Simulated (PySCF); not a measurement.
# C4H5B: core binding energies at several levels of theory, part 2 of 4

PySCF 2.14.0. Atoms count from 0. Earlier steps stand in the parts before.

## Step 4: Core holes by ΔSCF: PBE0, X2C

What the job is given:

```
{"job": {"kind": "xps", "xc": "PBE0"}, "charge": 0, "multiplicity": 1}
B      2.713947     0.269357    -0.230461
C      1.213519     0.270579    -0.201065
C     -0.014030     0.267517    -0.166213
C     -1.431581     0.289484    -0.145608
C     -2.174333    -0.653148     0.458834
H      3.309965     1.156225    -0.794383
H      3.332115    -0.617657     0.310050
H     -1.926512     1.125509    -0.654641
H     -1.708239    -1.497346     0.973142
H     -3.265877    -0.598075     0.450725
```

With the program's defaults for keys left out, this is: delta-SCF UKS PBE0, pcX-2 on the ionised atom, pcseg-1 elsewhere, spin-free X2C.

The log of the run:

```text
ground state, core basis on atom 0 (B), 126 functions
  cycle   1  E = -179.96767233  |g| = 2.79e-01
  cycle   2  E = -179.94324433  |g| = 4.09e-01
  cycle   3  E = -179.98649811  |g| = 1.36e-01
  cycle   4  E = -179.99141752  |g| = 2.71e-02
  cycle   5  E = -179.99162164  |g| = 1.07e-02
  cycle   6  E = -179.99165212  |g| = 3.36e-03
  cycle   7  E = -179.99165568  |g| = 8.08e-04
  cycle   8  E = -179.99165489  |g| = 1.86e-04
  E(ground) = -179.99138541 Eh
hole in B 1s of atom 0
  cycle   1  E = -172.38132286  |g| = 1.16e+00
  cycle   2  E = -170.82551596  |g| = 1.78e+00
  cycle   3  E = -172.42929292  |g| = 7.31e-01
  cycle   4  E = -172.75665560  |g| = 3.32e-01
  cycle   5  E = -172.79623011  |g| = 1.79e-01
  cycle   6  E = -172.81557408  |g| = 3.80e-02
  cycle   7  E = -172.81681089  |g| = 2.60e-02
  cycle   8  E = -172.81773793  |g| = 1.50e-02
  cycle   9  E = -172.81849348  |g| = 1.13e-02
  cycle  10  E = -172.81935056  |g| = 1.11e-02
  cycle  11  E = -172.81961846  |g| = 7.30e-03
  cycle  12  E = -172.81964543  |g| = 2.15e-03
  cycle  13  E = -172.81968003  |g| = 5.65e-04
  cycle  14  E = -172.81968169  |g| = 1.81e-04
  E(ion) = -172.81939990 Eh   <S^2> = 1.1192   hole on atom = 1.000   binding energy = 195.160 eV
ground state, core basis on atom 1 (C), 126 functions
  cycle   1  E = -180.00260537  |g| = 5.93e-02
  cycle   2  E = -180.00250757  |g| = 2.49e-02
  cycle   3  E = -180.00229995  |g| = 3.73e-02
  cycle   4  E = -180.00266688  |g| = 5.89e-03
  cycle   5  E = -180.00267724  |g| = 9.20e-04
  cycle   6  E = -180.00267700  |g| = 1.51e-04
  E(ground) = -180.00251524 Eh
hole in C 1s of atom 1
  cycle   1  E = -168.78465893  |g| = 1.52e+00
  cycle   2  E = -167.85463732  |g| = 1.90e+00
  cycle   3  E = -169.20502722  |g| = 5.47e-01
  cycle   4  E = -169.32246344  |g| = 2.65e-01
  cycle   5  E = -169.35856413  |g| = 7.23e-02
  cycle   6  E = -169.36117393  |g| = 3.29e-02
  cycle   7  E = -169.36174210  |g| = 8.61e-03
  cycle   8  E = -169.36182589  |g| = 5.39e-03
  cycle   9  E = -169.36188184  |g| = 2.74e-03
  cycle  10  E = -169.36192142  |g| = 8.83e-04
  cycle  11  E = -169.36192357  |g| = 2.93e-04
  E(ion) = -169.36177273 Eh   <S^2> = 0.7955   hole on atom = 1.000   binding energy = 289.549 eV
ground state, core basis on atom 2 (C), 126 functions
  cycle   1  E = -180.00324705  |g| = 6.29e-02
  cycle   2  E = -180.00256232  |g| = 5.69e-02
  cycle   3  E = -180.00282708  |g| = 4.67e-02
  cycle   4  E = -180.00340414  |g| = 2.00e-03
  cycle   5  E = -180.00340570  |g| = 4.86e-04
  E(ground) = -180.00336029 Eh
hole in C 1s of atom 2
  cycle   1  E = -168.75729450  |g| = 1.52e+00
  cycle   2  E = -167.84072363  |g| = 1.93e+00
  cycle   3  E = -169.16946919  |g| = 5.81e-01
  cycle   4  E = -169.26822786  |g| = 3.41e-01
  cycle   5  E = -169.32550341  |g| = 1.00e-01
  cycle   6  E = -169.33129738  |g| = 3.28e-02
  cycle   7  E = -169.33197172  |g| = 9.54e-03
  cycle   8  E = -169.33212253  |g| = 5.27e-03
  cycle   9  E = -169.33223084  |g| = 3.58e-03
  cycle  10  E = -169.33233052  |g| = 1.61e-03
  cycle  11  E = -169.33234692  |g| = 8.44e-04
  cycle  12  E = -169.33235317  |g| = 4.25e-04
  E(ion) = -169.33232062 Eh   <S^2> = 0.8178   hole on atom = 1.000   binding energy = 290.374 eV
ground state, core basis on atom 3 (C), 126 functions
  cycle   1  E = -180.00122720  |g| = 5.97e-02
  cycle   2  E = -180.00119289  |g| = 2.11e-02
  cycle   3  E = -180.00118486  |g| = 2.16e-02
  cycle   4  E = -180.00129196  |g| = 5.37e-03
  cycle   5  E = -180.00130097  |g| = 7.83e-04
  cycle   6  E = -180.00130047  |g| = 1.49e-04
  E(ground) = -180.00109877 Eh
hole in C 1s of atom 3
  cycle   1  E = -168.73505744  |g| = 1.52e+00
  cycle   2  E = -167.55278757  |g| = 1.92e+00
  cycle   3  E = -168.95282592  |g| = 7.24e-01
  cycle   4  E = -169.19241798  |g| = 4.58e-01
  cycle   5  E = -169.29726829  |g| = 6.11e-02
  cycle   6  E = -169.29918650  |g| = 3.04e-02
  cycle   7  E = -169.29977809  |g| = 1.38e-02
  cycle   8  E = -169.30004938  |g| = 6.87e-03
  cycle   9  E = -169.30027972  |g| = 4.74e-03
  cycle  10  E = -169.30043217  |g| = 3.12e-03
  cycle  11  E = -169.30047093  |g| = 1.65e-03
  cycle  12  E = -169.30047925  |g| = 7.24e-04
  cycle  13  E = -169.30048151  |g| = 3.35e-04
  E(ion) = -169.30033040 Eh   <S^2> = 0.7999   hole on atom = 1.000   binding energy = 291.183 eV
ground state, core basis on atom 4 (C), 126 functions
  cycle   1  E = -179.99980968  |g| = 6.06e-02
  cycle   2  E = -179.99956709  |g| = 3.68e-02
  cycle   3  E = -179.99960836  |g| = 3.46e-02
  cycle   4  E = -179.99991780  |g| = 5.12e-03
  cycle   5  E = -179.99992562  |g| = 6.50e-04
  cycle   6  E = -179.99992505  |g| = 1.22e-04
  E(ground) = -179.99961441 Eh
hole in C 1s of atom 4
  cycle   1  E = -168.74238165  |g| = 1.51e+00
  cycle   2  E = -167.86915541  |g| = 1.86e+00
  cycle   3  E = -169.14918696  |g| = 5.58e-01
  cycle   4  E = -169.20767576  |g| = 4.53e-01
  cycle   5  E = -169.31936240  |g| = 1.32e-01
  cycle   6  E = -169.32833596  |g| = 2.71e-02
  cycle   7  E = -169.32882238  |g| = 6.30e-03
  cycle   8  E = -169.32888116  |g| = 3.88e-03
  cycle   9  E = -169.32891985  |g| = 2.60e-03
  cycle  10  E = -169.32895336  |g| = 1.09e-03
  cycle  11  E = -169.32895863  |g| = 4.57e-04
  E(ion) = -169.32868743 Eh   <S^2> = 0.7950   hole on atom = 1.000   binding energy = 290.371 eV
```

Wall time 42 s (1 thread of Arm Neoverse N1, shared host); peak memory 0.46 GiB.

Binding energies by hole, beside the orbital energy of the ground state; the difference holds orbital relaxation and, for a density functional, its self-interaction error:

| hole | stands for | environment | ΔSCF (eV) | −ε (eV) | ⟨S²⟩ |
| --- | --- | --- | --- | --- | --- |
| B1s on B0 | B0 | boron bonded to C, 2 H | 195.16 (doubtful) | 185.0 | 1.119 |
| C1s on C1 | C1 | alkyne carbon | 289.55 | 278.3 | 0.795 |
| C1s on C2 | C2 | alkyne carbon | 290.37 | 279.0 | 0.818 |
| C1s on C3 | C3 | alkene CH | 291.18 | 279.6 | 0.800 |
| C1s on C4 | C4 | terminal =CH2 carbon | 290.37 | 279.4 | 0.795 |

Doubtful: the ion did not converge, its hole moved, or its ⟨S²⟩ is well above 0.75.

## Step 5: Core holes by ΔSCF: PBE, X2C

Same as in step 4 but for these lines:

```diff
@@ -1,2 +1,2 @@
-{"job": {"kind": "xps", "xc": "PBE0"}, "charge": 0, "multiplicity": 1}
+{"job": {"kind": "xps", "xc": "PBE"}, "charge": 0, "multiplicity": 1}
 B      2.713947     0.269357    -0.230461
```

Level: delta-SCF UKS PBE, pcX-2 on the ionised atom, pcseg-1 elsewhere, spin-free X2C.

The log of the run:

```text
ground state, core basis on atom 0 (B), 126 functions
  cycle   1  E = -179.92897529  |g| = 3.87e-01
  cycle   2  E = -179.83117972  |g| = 6.73e-01
  cycle   3  E = -179.93518830  |g| = 3.68e-01
  cycle   4  E = -179.97577933  |g| = 4.14e-02
  cycle   5  E = -179.97622267  |g| = 2.41e-02
  cycle   6  E = -179.97639669  |g| = 8.18e-03
  cycle   7  E = -179.97641230  |g| = 4.06e-03
  cycle   8  E = -179.97641821  |g| = 7.80e-04
  cycle   9  E = -179.97641784  |g| = 1.50e-04
  E(ground) = -179.97605648 Eh
hole in B 1s of atom 0
  cycle   1  E = -172.37998857  |g| = 1.17e+00
  cycle   2  E = -170.06910007  |g| = 2.11e+00
  cycle   3  E = -172.13641073  |g| = 9.71e-01
  cycle   4  E = -172.67310539  |g| = 5.07e-01
  cycle   5  E = -172.74050280  |g| = 3.41e-01
  cycle   6  E = -172.81165716  |g| = 1.06e-01
  cycle   7  E = -172.81653768  |g| = 8.38e-02
  cycle   8  E = -172.82088507  |g| = 2.25e-02
  cycle   9  E = -172.82124110  |g| = 1.38e-02
  cycle  10  E = -172.82141228  |g| = 6.20e-03
  cycle  11  E = -172.82149987  |g| = 1.20e-03
  cycle  12  E = -172.82150137  |g| = 3.54e-04
  E(ion) = -172.82112754 Eh   <S^2> = 0.9558   hole on atom = 1.000   binding energy = 194.696 eV
ground state, core basis on atom 1 (C), 126 functions
  cycle   1  E = -179.98658105  |g| = 7.45e-02
  cycle   2  E = -179.98558221  |g| = 6.20e-02
  cycle   3  E = -179.98379309  |g| = 9.95e-02
  cycle   4  E = -179.98664261  |g| = 1.49e-02
  cycle   5  E = -179.98670944  |g| = 3.56e-03
  cycle   6  E = -179.98671238  |g| = 9.09e-04
  cycle   7  E = -179.98671210  |g| = 2.34e-04
  E(ground) = -179.98648283 Eh
hole in C 1s of atom 1
  cycle   1  E = -168.78064882  |g| = 1.53e+00
  cycle   2  E = -166.85233049  |g| = 2.37e+00
  cycle   3  E = -169.04593867  |g| = 7.36e-01
  cycle   4  E = -169.21024689  |g| = 4.74e-01
  cycle   5  E = -169.33936392  |g| = 1.79e-01
  cycle   6  E = -169.35627653  |g| = 7.49e-02
  cycle   7  E = -169.35892282  |g| = 1.96e-02
  cycle   8  E = -169.35905194  |g| = 1.46e-02
  cycle   9  E = -169.35916490  |g| = 2.53e-03
  cycle  10  E = -169.35916984  |g| = 8.49e-04
  cycle  11  E = -169.35917089  |g| = 4.11e-04
  E(ion) = -169.35895512 Eh   <S^2> = 0.7770   hole on atom = 1.000   binding energy = 289.190 eV
ground state, core basis on atom 2 (C), 126 functions
  cycle   1  E = -179.98709212  |g| = 7.84e-02
  cycle   2  E = -179.98430762  |g| = 1.05e-01
  cycle   3  E = -179.98512454  |g| = 8.82e-02
  cycle   4  E = -179.98726299  |g| = 1.46e-02
  cycle   5  E = -179.98733573  |g| = 2.80e-03
  cycle   6  E = -179.98733774  |g| = 5.34e-04
  cycle   7  E = -179.98733875  |g| = 2.41e-04
  E(ground) = -179.98725709 Eh
hole in C 1s of atom 2
  cycle   1  E = -168.75607739  |g| = 1.53e+00
  cycle   2  E = -166.83857298  |g| = 2.40e+00
  cycle   3  E = -169.04977462  |g| = 7.11e-01
  cycle   4  E = -169.13266835  |g| = 5.98e-01
  cycle   5  E = -169.25178823  |g| = 3.59e-01
  cycle   6  E = -169.31831711  |g| = 1.46e-01
  cycle   7  E = -169.33193005  |g| = 3.53e-02
  cycle   8  E = -169.33265720  |g| = 8.78e-03
  cycle   9  E = -169.33271823  |g| = 2.65e-03
  cycle  10  E = -169.33272614  |g| = 1.23e-03
  cycle  11  E = -169.33272897  |g| = 8.07e-04
  cycle  12  E = -169.33272983  |g| = 2.45e-04
  E(ion) = -169.33266245 Eh   <S^2> = 0.7805   hole on atom = 1.000   binding energy = 289.926 eV
ground state, core basis on atom 3 (C), 126 functions
  cycle   1  E = -179.98519363  |g| = 7.42e-02
  cycle   2  E = -179.98491529  |g| = 3.82e-02
  cycle   3  E = -179.98438835  |g| = 5.65e-02
  cycle   4  E = -179.98518881  |g| = 1.77e-02
  cycle   5  E = -179.98528511  |g| = 4.56e-03
  cycle   6  E = -179.98529135  |g| = 4.51e-04
  E(ground) = -179.98501620 Eh
hole in C 1s of atom 3
  cycle   1  E = -168.73143090  |g| = 1.53e+00
  cycle   2  E = -165.34818833  |g| = 2.60e+00
  cycle   3  E = -168.01426144  |g| = 1.28e+00
  cycle   4  E = -169.18293418  |g| = 4.73e-01
  cycle   5  E = -168.91541946  |g| = 6.34e-01
  cycle   6  E = -169.25897183  |g| = 2.38e-01
  cycle   7  E = -169.29376303  |g| = 7.81e-02
  cycle   8  E = -169.29743460  |g| = 2.90e-02
  cycle   9  E = -169.29792905  |g| = 1.57e-02
  cycle  10  E = -169.29808427  |g| = 4.02e-03
  cycle  11  E = -169.29810117  |g| = 1.11e-03
  cycle  12  E = -169.29810282  |g| = 4.05e-04
  E(ion) = -169.29789113 Eh   <S^2> = 0.7742   hole on atom = 1.000   binding energy = 290.811 eV
ground state, core basis on atom 4 (C), 126 functions
  cycle   1  E = -179.98415582  |g| = 7.56e-02
  cycle   2  E = -179.98290141  |g| = 7.02e-02
  cycle   3  E = -179.98276757  |g| = 7.24e-02
  cycle   4  E = -179.98431165  |g| = 1.01e-02
  cycle   5  E = -179.98433975  |g| = 2.07e-03
  cycle   6  E = -179.98434151  |g| = 5.70e-04
  cycle   7  E = -179.98434199  |g| = 1.17e-04
  E(ground) = -179.98391663 Eh
hole in C 1s of atom 4
  cycle   1  E = -168.74072223  |g| = 1.52e+00
  cycle   2  E = -166.38116205  |g| = 2.34e+00
  cycle   3  E = -168.58376311  |g| = 9.86e-01
  cycle   4  E = -168.98072932  |g| = 7.93e-01
  cycle   5  E = -169.30091230  |g| = 2.32e-01
  cycle   6  E = -169.32174440  |g| = 9.76e-02
  cycle   7  E = -169.32553978  |g| = 5.20e-02
  cycle   8  E = -169.32721626  |g| = 8.32e-03
  cycle   9  E = -169.32725821  |g| = 3.14e-03
  cycle  10  E = -169.32726417  |g| = 1.35e-03
  cycle  11  E = -169.32726588  |g| = 4.67e-04
  E(ion) = -169.32688877 Eh   <S^2> = 0.7762   hole on atom = 1.000   binding energy = 289.992 eV
```

Wall time 25 s (1 thread of Arm Neoverse N1, shared host); peak memory 0.46 GiB.

Binding energies by hole, beside the orbital energy of the ground state; the difference holds orbital relaxation and, for a density functional, its self-interaction error:

| hole | stands for | environment | ΔSCF (eV) | −ε (eV) | ⟨S²⟩ |
| --- | --- | --- | --- | --- | --- |
| B1s on B0 | B0 | boron bonded to C, 2 H | 194.70 (doubtful) | 177.3 | 0.956 |
| C1s on C1 | C1 | alkyne carbon | 289.19 | 269.0 | 0.777 |
| C1s on C2 | C2 | alkyne carbon | 289.93 | 269.7 | 0.780 |
| C1s on C3 | C3 | alkene CH | 290.81 | 270.3 | 0.774 |
| C1s on C4 | C4 | terminal =CH2 carbon | 289.99 | 270.1 | 0.776 |

Doubtful: the ion did not converge, its hole moved, or its ⟨S²⟩ is well above 0.75.

(Continued in part 3 of 4.)
